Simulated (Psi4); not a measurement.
# C3F6 (hexafluoropropylene) at TPSSh/def2-TZVP (density fitting), part 2 of 2

Psi4 1.11. Earlier steps stand in the parts before.

### 3 The doublet cation at the same level

File run_ase.py:

```python
import numpy as np
from ase.calculators.psi4 import Psi4
from ase import Atoms

atoms = Atoms(['F', 'C', 'F', 'C', 'F', 'C', 'F', 'F', 'F'], positions=[
    [2.023520, -0.271130, 0.593250],
    [1.311770, -0.079850, -0.478440],
    [2.048190, -0.035240, -1.552840],
    [-0.006940, 0.057990, -0.514960],
    [-0.607110, 0.248910, -1.687470],
    [-0.955770, 0.025720, 0.641250],
    [-1.850240, -0.954150, 0.485310],
    [-1.637730, 1.171760, 0.718770],
    [-0.325700, -0.164010, 1.795120],
])
calc = Psi4(atoms=atoms, method='tpssh', basis='def2-TZVP', memory='2200MB', num_threads=1, charge=1, multiplicity=2, label='calc', reference='uks')
calc.psi4.set_options({'puream': True, 'e_convergence': 1e-09, 'd_convergence': 1e-08, 'scf_type': 'df', 'dft_radial_points': 99, 'dft_spherical_points': 590, 'maxiter': 100})
atoms.calc = calc

forces = atoms.get_forces()
print(f'energy: {atoms.get_potential_energy():.6f} eV')
print('forces / eV A^-1')
print(np.round(forces, 5))
```

Started as:

```
python run_ase.py
```

calc.dat:

```text
gradient() will perform analytic gradient computation.

   => Loading Basis Set <=

    Name: DEF2-TZVP
    Role: ORBITAL
    Keyword: BASIS

         ---------------------------------------------------------
                                   SCF
                              UKS Reference
                        1 Threads,   2098 MiB Core
         ---------------------------------------------------------

  ==> Geometry <==

    Molecular point group: c1
    Full point group: C1

    Geometry (in Angstrom), charge = 1, multiplicity = 2:

       Center              X                  Y                   Z               Mass
    ------------   -----------------  -----------------  -----------------  -----------------
         F            2.039808057655    -0.270949896255     0.576820299313    18.998403162730
         C            1.328058057655    -0.079669896255    -0.494869700687    12.000000000000
         F            2.064478057655    -0.035059896255    -1.569269700687    18.998403162730
         C            0.009348057655     0.058170103745    -0.531389700687    12.000000000000
         F           -0.590821942345     0.249090103745    -1.703899700687    18.998403162730
         C           -0.939481942345     0.025900103745     0.624820299313    12.000000000000
         F           -1.833951942345    -0.953969896255     0.468880299313    18.998403162730
         F           -1.621441942345     1.171940103745     0.702340299313    18.998403162730
         F           -0.309411942345    -0.163829896255     1.778690299313    18.998403162730

  Running in c1 symmetry.

  Rotational constants: A =      0.08580  B =      0.04204  C =      0.03307 [cm^-1]
  Rotational constants: A =   2572.32630  B =   1260.19508  C =    991.43799 [MHz]
  Nuclear repulsion =  512.614789638362709

  Charge       = 1
  Multiplicity = 2
  Electrons    = 71
  Nalpha       = 36
  Nbeta        = 35

  ==> Algorithm <==

  SCF Algorithm Type is DF.
  DIIS enabled.
  MOM disabled.
  Fractional occupation disabled.
  Guess Type is SAD.
  Energy threshold   = 1.00e-09
  Density threshold  = 1.00e-08
  Integral threshold = 1.00e-12

  ==> Primary Basis <==

  Basis Set: DEF2-TZVP
    Blend: DEF2-TZVP
    Number of shells: 99
    Number of basis functions: 279
    Number of Cartesian functions: 324
    Spherical Harmonics?: true
    Max angular momentum: 3

  ==> DFT Potential <==

   => LibXC <=

    Version 7.1.2

   => Composite Functional: TPSSH <=

    TPSSh Hyb-GGA Exchange-Correlation Functional

    Deriv               =              1
    GGA                 =           TRUE
    Meta                =           TRUE

    Exchange Hybrid     =           TRUE
    MP2 Hybrid          =          FALSE

   => Exchange Functionals <=

    0.9000   Tao, Perdew, Staroverov & Scuseria

   => Exact (HF) Exchange <=

    0.1000               HF

   => Correlation Functionals <=

    1.0000   Tao, Perdew, Staroverov & Scuseria

   => LibXC Density Thresholds  <==

    XC_HYB_MGGA_XC_TPSSH:  1.00E-15

   => Molecular Quadrature <=

    Radial Scheme          =       TREUTLER
    Pruning Scheme         =           NONE
    Nuclear Scheme         =       TREUTLER

    Blocking Scheme        =         OCTREE
    BS radius alpha        =              1
    Pruning alpha          =              1
    Radial Points          =             99
    Spherical Points       =            590
    Total Points           =         498616
    Total Blocks           =           3583
    Max Points             =            256
    Max Functions          =            242
    Weights Tolerance      =       1.00E-15

   => Loading Basis Set <=

    Name: (DEF2-TZVP AUX)
    Role: JKFIT
    Keyword: DF_BASIS_SCF

  ==> Integral Setup <==

  DFHelper Memory: AOs need 0.371 GiB; user supplied 0.371 GiB.
  SCF_SUBTYPE=INCORE selected. In-core MEM_DF algorithm will be used.
  Using in-core AOs.

  ==> MemDFJK: Density-Fitted J/K Matrices <==

    J tasked:                   Yes
    K tasked:                   Yes
    wK tasked:                   No
    Memory [MiB]:               380
    Algorithm:                 Core
    Schwarz Cutoff:           1E-12
    Mask sparsity (%):      11.7933
    Fitting Condition:        1E-10

   => Auxiliary Basis Set <=

  Basis Set: (DEF2-TZVP AUX)
    Blend: DEF2-UNIVERSAL-JKFIT
    Number of shells: 225
    Number of basis functions: 687
    Number of Cartesian functions: 825
    Spherical Harmonics?: true
    Max angular momentum: 4

  Cached 16.7% of DFT collocation blocks in 0.997 [GiB].

  Minimum eigenvalue in the overlap matrix is 9.8925742813E-05.
  Reciprocal condition number of the overlap matrix is 1.3381541660E-05.
    Using symmetric orthogonalization.

  ==> Pre-Iterations <==

  SCF Guess: Superposition of Atomic Densities via on-the-fly atomic UHF (no occupation information).

   -------------------------
    Irrep   Nso     Nmo
   -------------------------
     A        279     279
   -------------------------
    Total     279     279
   -------------------------

  ==> Iterations <==

                           Total Energy        Delta E     RMS |[F,P]|

   @DF-UKS iter SAD:  -713.50028671416965   -7.13500e+02   0.00000e+00
   @DF-UKS iter   1:  -713.15371818269546    3.46569e-01   1.89904e-03 DIIS/ADIIS
   @DF-UKS iter   2:  -713.08068004905226    7.30381e-02   2.57908e-03 DIIS/ADIIS
   @DF-UKS iter   3:  -713.22812177393143   -1.47442e-01   5.23781e-04 DIIS/ADIIS
   @DF-UKS iter   4:  -713.23472921769439   -6.60744e-03   1.50120e-04 DIIS/ADIIS
   @DF-UKS iter   5:  -713.23533622489879   -6.07007e-04   5.72344e-05 DIIS
   @DF-UKS iter   6:  -713.23541292478922   -7.66999e-05   1.94955e-05 DIIS
   @DF-UKS iter   7:  -713.23542249797902   -9.57319e-06   8.67475e-06 DIIS
   @DF-UKS iter   8:  -713.23542478585921   -2.28788e-06   3.17404e-06 DIIS
   @DF-UKS iter   9:  -713.23542498510471   -1.99246e-07   2.50855e-06 DIIS
   @DF-UKS iter  10:  -713.23542515995825   -1.74854e-07   3.92388e-07 DIIS
   @DF-UKS iter  11:  -713.23542516504494   -5.08669e-09   3.03551e-07 DIIS
   @DF-UKS iter  12:  -713.23542516734972   -2.30477e-09   1.20135e-07 DIIS
   @DF-UKS iter  13:  -713.23542516767247   -3.22757e-10   5.97905e-08 DIIS
   @DF-UKS iter  14:  -713.23542516775888   -8.64020e-11   2.59098e-08 DIIS
   @DF-UKS iter  15:  -713.23542516777331   -1.44382e-11   8.86566e-09 DIIS
  Energy and wave function converged.

  ==> Post-Iterations <==

   Electrons on quadrature grid:
      Nalpha   =   36.0000000358 ; deviation = 3.581e-08
      Nbeta    =   35.0000000144 ; deviation = 1.445e-08
      Ntotal   =   71.0000000503 ; deviation = 5.026e-08

   @Spin Contamination Metric:   2.478647711E-03
   @S^2 Expected:                7.500000000E-01
   @S^2 Observed:                7.524786477E-01
   @S   Expected:                5.000000000E-01
   @S   Observed:                5.000000000E-01

    Orbital Energies [Eh]
    ---------------------

    Alpha Occupied:

       1A    -24.959285     2A    -24.955421     3A    -24.946989
       4A    -24.855938     5A    -24.851668     6A    -24.851640
       7A    -10.641491     8A    -10.609918     9A    -10.568333
      10A     -1.583600    11A     -1.534285    12A     -1.520875
      13A     -1.510931    14A     -1.426997    15A     -1.420692
      16A     -1.132414    17A     -0.976947    18A     -0.910854
      19A     -0.874064    20A     -0.855796    21A     -0.837056
      22A     -0.819077    23A     -0.793141    24A     -0.788881
      25A     -0.759213    26A     -0.734037    27A     -0.730712
      28A     -0.709643    29A     -0.700159    30A     -0.660184
      31A     -0.660111    32A     -0.625739    33A     -0.623760
      34A     -0.618402    35A     -0.600100    36A     -0.583093

    Alpha Virtual:

      37A     -0.335998    38A     -0.261771    39A     -0.190707
      40A     -0.126397    41A     -0.101149    42A     -0.069502
      43A     -0.054542    44A     -0.034605    45A     -0.012544
      46A     -0.003221    47A      0.014587    48A      0.046735
      49A      0.051193    50A      0.060158    51A      0.077950
      52A      0.084097    53A      0.118016    54A      0.134657
      55A      0.141168    56A      0.172010    57A      0.202436
      58A      0.259128    59A      0.260474    60A      0.280412
      61A      0.318879    62A      0.325154    63A      0.342305
      64A      0.346742    65A      0.374211    66A      0.375252
      67A      0.411523    68A      0.415295    69A      0.483578
      70A      0.495559    71A      0.504008    72A      0.515290
      73A      0.545347    74A      0.547208    75A      0.578462
      76A      0.582425    77A      0.619881    78A      0.629769
      79A      0.642561    80A      0.647936    81A      0.661088
      82A      0.675719    83A      0.717995    84A      0.730667
[... 57 lines of this table left out ...]
     256A      8.524803   257A      8.546274   258A      8.574166
     259A      8.604670   260A      8.638302   261A      8.648162
     262A      8.673744   263A      8.678418   264A      8.728731
     265A      8.756031   266A      8.776585   267A      8.788911
     268A      8.857267   269A      8.881237   270A      8.935002
     271A     22.249326   272A     22.680267   273A     22.973573
     274A     56.811164   275A     57.002764   276A     57.015306
     277A     57.088273   278A     57.107268   279A     57.176983

    Beta Occupied:

       1A    -24.955996     2A    -24.952232     3A    -24.941847
       4A    -24.855861     5A    -24.850927     6A    -24.850904
       7A    -10.636642     8A    -10.610385     9A    -10.560088
      10A     -1.577380    11A     -1.526379    12A     -1.516310
      13A     -1.507101    14A     -1.426294    15A     -1.419113
      16A     -1.108068    17A     -0.971707    18A     -0.906710
      19A     -0.869653    20A     -0.853318    21A     -0.816866
      22A     -0.808776    23A     -0.788378    24A     -0.787411
      25A     -0.731378    26A     -0.730594    27A     -0.711640
      28A     -0.706542    29A     -0.697565    30A     -0.658651
      31A     -0.658203    32A     -0.622995    33A     -0.620830
      34A     -0.614067    35A     -0.599007

    Beta Virtual:

      36A     -0.499061    37A     -0.285370    38A     -0.250368
      39A     -0.178310    40A     -0.108466    41A     -0.096886
      42A     -0.057893    43A     -0.051010    44A     -0.025158
      45A     -0.006102    46A      0.001029    47A      0.017414
      48A      0.048227    49A      0.055482    50A      0.063304
      51A      0.082424    52A      0.091901    53A      0.125451
      54A      0.138489    55A      0.146355    56A      0.176758
      57A      0.216837    58A      0.260796    59A      0.269799
      60A      0.282636    61A      0.326343    62A      0.327764
      63A      0.342954    64A      0.354014    65A      0.378232
      66A      0.381835    67A      0.416324    68A      0.423335
      69A      0.490185    70A      0.497772    71A      0.507562
      72A      0.517345    73A      0.548822    74A      0.552050
      75A      0.579835    76A      0.584612    77A      0.624531
      78A      0.637491    79A      0.648460    80A      0.655875
      81A      0.664064    82A      0.685024    83A      0.719115
[... 57 lines of this table left out ...]
     255A      8.488928   256A      8.532463   257A      8.550434
     258A      8.579837   259A      8.607861   260A      8.642983
     261A      8.653752   262A      8.678553   263A      8.681749
     264A      8.730172   265A      8.760156   266A      8.778071
     267A      8.791035   268A      8.863001   269A      8.882474
     270A      8.936942   271A     22.259525   272A     22.681016
     273A     22.983679   274A     56.815163   275A     57.003581
     276A     57.018082   277A     57.089902   278A     57.108608
     279A     57.180898

    Final Occupation by Irrep:
              A
    DOCC [    35 ]
    SOCC [     1 ]
    NA   [    36 ]
    NB   [    35 ]

  @DF-UKS Final Energy:  -713.23542516777331

   => Energetics <=

    Nuclear Repulsion Energy =            512.6147896383627085
    One-Electron Energy =               -1991.3735219302398036
    Two-Electron Energy =                 836.6823117337053191
    DFT Exchange-Correlation Energy =     -71.1590046096014959
    Empirical Dispersion Energy =           0.0000000000000000
    VV10 Nonlocal Energy =                  0.0000000000000000
    Total Energy =                       -713.2354251677733146

  UHF NO Occupations:
  HONO-2 :   34  A 1.9997002
  HONO-1 :   35  A 1.9995516
  HONO-0 :   36  A 1.0000000
  LUNO+0 :   37  A 0.0004484
  LUNO+1 :   38  A 0.0002998
  LUNO+2 :   39  A 0.0001771
  LUNO+3 :   40  A 0.0001071

Computation Completed

Properties will be evaluated at   0.000000,   0.000000,   0.000000 [a0]

Properties computed using the SCF density matrix

 Multipole Moments:

 ------------------------------------------------------------------------------------
     Multipole            Electronic (a.u.)      Nuclear  (a.u.)        Total (a.u.)
 ------------------------------------------------------------------------------------

 L = 1.  Multiply by 2.5417464519 to convert [e a0] to [Debye]
 Dipole X            :          1.0159402            0.2371042            1.2530444
 Dipole Y            :         -0.0348634            0.0026219           -0.0322414
 Dipole Z            :         -0.6140193           -0.2391986           -0.8532179
 Magnitude           :                                                    1.5162917

 ------------------------------------------------------------------------------------

	total time  =        293 seconds =       4.88 minutes

         ------------------------------------------------------------
                                   SCF GRAD
         ------------------------------------------------------------

  ==> Geometry <==

    Molecular point group: c1
    Full point group: C1

    Geometry (in Angstrom), charge = 1, multiplicity = 2:

       Center              X                  Y                   Z               Mass
    ------------   -----------------  -----------------  -----------------  -----------------
         F            2.039808057655    -0.270949896255     0.576820299313    18.998403162730
         C            1.328058057655    -0.079669896255    -0.494869700687    12.000000000000
         F            2.064478057655    -0.035059896255    -1.569269700687    18.998403162730
         C            0.009348057655     0.058170103745    -0.531389700687    12.000000000000
         F           -0.590821942345     0.249090103745    -1.703899700687    18.998403162730
         C           -0.939481942345     0.025900103745     0.624820299313    12.000000000000
         F           -1.833951942345    -0.953969896255     0.468880299313    18.998403162730
         F           -1.621441942345     1.171940103745     0.702340299313    18.998403162730
         F           -0.309411942345    -0.163829896255     1.778690299313    18.998403162730

  Nuclear repulsion =  512.614789638362709

  ==> Basis Set <==

  Basis Set: DEF2-TZVP
    Blend: DEF2-TZVP
    Number of shells: 99
    Number of basis functions: 279
    Number of Cartesian functions: 324
    Spherical Harmonics?: true
    Max angular momentum: 3

  ==> DFJKGrad: Density-Fitted SCF Gradients <==

    Gradient:                    1
    J tasked:                  Yes
    K tasked:                  Yes
    wK tasked:                  No
    Integrals threads:           1
    Memory [MiB]:             1573
    Schwarz Cutoff:          1E-12
    Fitting Condition:       1E-10

   => Auxiliary Basis Set <=

  Basis Set: (DEF2-TZVP AUX)
    Blend: DEF2-UNIVERSAL-JKFIT
    Number of shells: 225
    Number of basis functions: 687
    Number of Cartesian functions: 825
    Spherical Harmonics?: true
    Max angular momentum: 4

  ==> DFT Potential <==

   => LibXC <=

    Version 7.1.2

   => Composite Functional: TPSSH <=

    TPSSh Hyb-GGA Exchange-Correlation Functional

    Deriv               =              1
    GGA                 =           TRUE
    Meta                =           TRUE

    Exchange Hybrid     =           TRUE
    MP2 Hybrid          =          FALSE

   => Exchange Functionals <=

    0.9000   Tao, Perdew, Staroverov & Scuseria

   => Exact (HF) Exchange <=

    0.1000               HF

   => Correlation Functionals <=

    1.0000   Tao, Perdew, Staroverov & Scuseria

   => LibXC Density Thresholds  <==

    XC_HYB_MGGA_XC_TPSSH:  1.00E-15

   => Molecular Quadrature <=

    Radial Scheme          =       TREUTLER
    Pruning Scheme         =           NONE
    Nuclear Scheme         =       TREUTLER

    Blocking Scheme        =         OCTREE
    BS radius alpha        =              1
    Pruning alpha          =              1
    Radial Points          =             99
    Spherical Points       =            590
    Total Points           =         498616
    Total Blocks           =           3583
    Max Points             =            256
    Max Functions          =            242
    Weights Tolerance      =       1.00E-15

  -Total Gradient:
     Atom            X                  Y                   Z
    ------   -----------------  -----------------  -----------------
       1        0.028231173584    -0.005655723269     0.025123108793
       2       -0.141497900897     0.013725216957     0.005694608378
       3        0.025487685707     0.000046675872    -0.023715056692
       4        0.103624470780    -0.015348547122     0.043801613223
       5       -0.026366101817     0.006371385174    -0.033353290355
       6        0.040771379813     0.000554807165    -0.042383844392
       7       -0.010697061489     0.000991334791     0.010188559841
       8       -0.010893164718    -0.001033139919     0.009949009215
       9       -0.008695930617     0.000349567015     0.004715497319

	total time  =         33 seconds =       0.55 minutes
```

On the terminal:

```text
energy: -19408.124480 eV
forces / eV A^-1
[[-1.45171e+00  2.90830e-01 -1.29188e+00]
 [ 7.27611e+00 -7.05780e-01 -2.92830e-01]
 [-1.31063e+00 -2.40000e-03  1.21948e+00]
 [-5.32858e+00  7.89250e-01 -2.25237e+00]
 [ 1.35580e+00 -3.27630e-01  1.71510e+00]
 [-2.09655e+00 -2.85300e-02  2.17946e+00]
 [ 5.50070e-01 -5.09800e-02 -5.23920e-01]
 [ 5.60150e-01  5.31300e-02 -5.11600e-01]
 [ 4.47160e-01 -1.79800e-02 -2.42480e-01]]
```

Run time: 5.5 min. Hardware: 1 thread of Intel Xeon Platinum 8488C (Sapphire Rapids), shared host; peak memory 1.7 GiB.

### 4 What came out

This closing draws on all 2 parts.

At TPSSh/def2-TZVP (density fitting):

| quantity | value |
| --- | --- |
| singlet C3F6: total energy | -713.62344 Eh |
| singlet C3F6: dipole moment | 1.09 D |
| singlet C3F6: HOMO energy | -7.49 eV |
| singlet C3F6: LUMO energy | -0.91 eV |
| singlet C3F6: HOMO–LUMO gap | 6.59 eV |
| singlet C3F6: largest force on an atom | 0.586 eV/Å |
| doublet cation: total energy | -713.23543 Eh |
| doublet cation: HOMO energy (highest over α and β) | -15.87 eV |
| doublet cation: LUMO energy (lowest over α and β) | -13.58 eV |
| doublet cation: ⟨S²⟩ | 0.752 |
| doublet cation: largest force on an atom | 7.316 eV/Å |
| vertical ionisation energy (to the doublet cation) | 10.558 eV |

In words: Removing an electron at fixed nuclei costs 10.56 eV (1019 kJ/mol). The largest force (singlet C3F6) is 0.59 eV/Å: the shape isn't a stationary point for this species at this level. −ε(HOMO) before ionisation, 7.49 eV, is 3.07 eV below this ionisation energy. Mulliken charges (singlet C3F6) run from -0.16 on F5 to +0.43 on C6; they depend strongly on the basis.
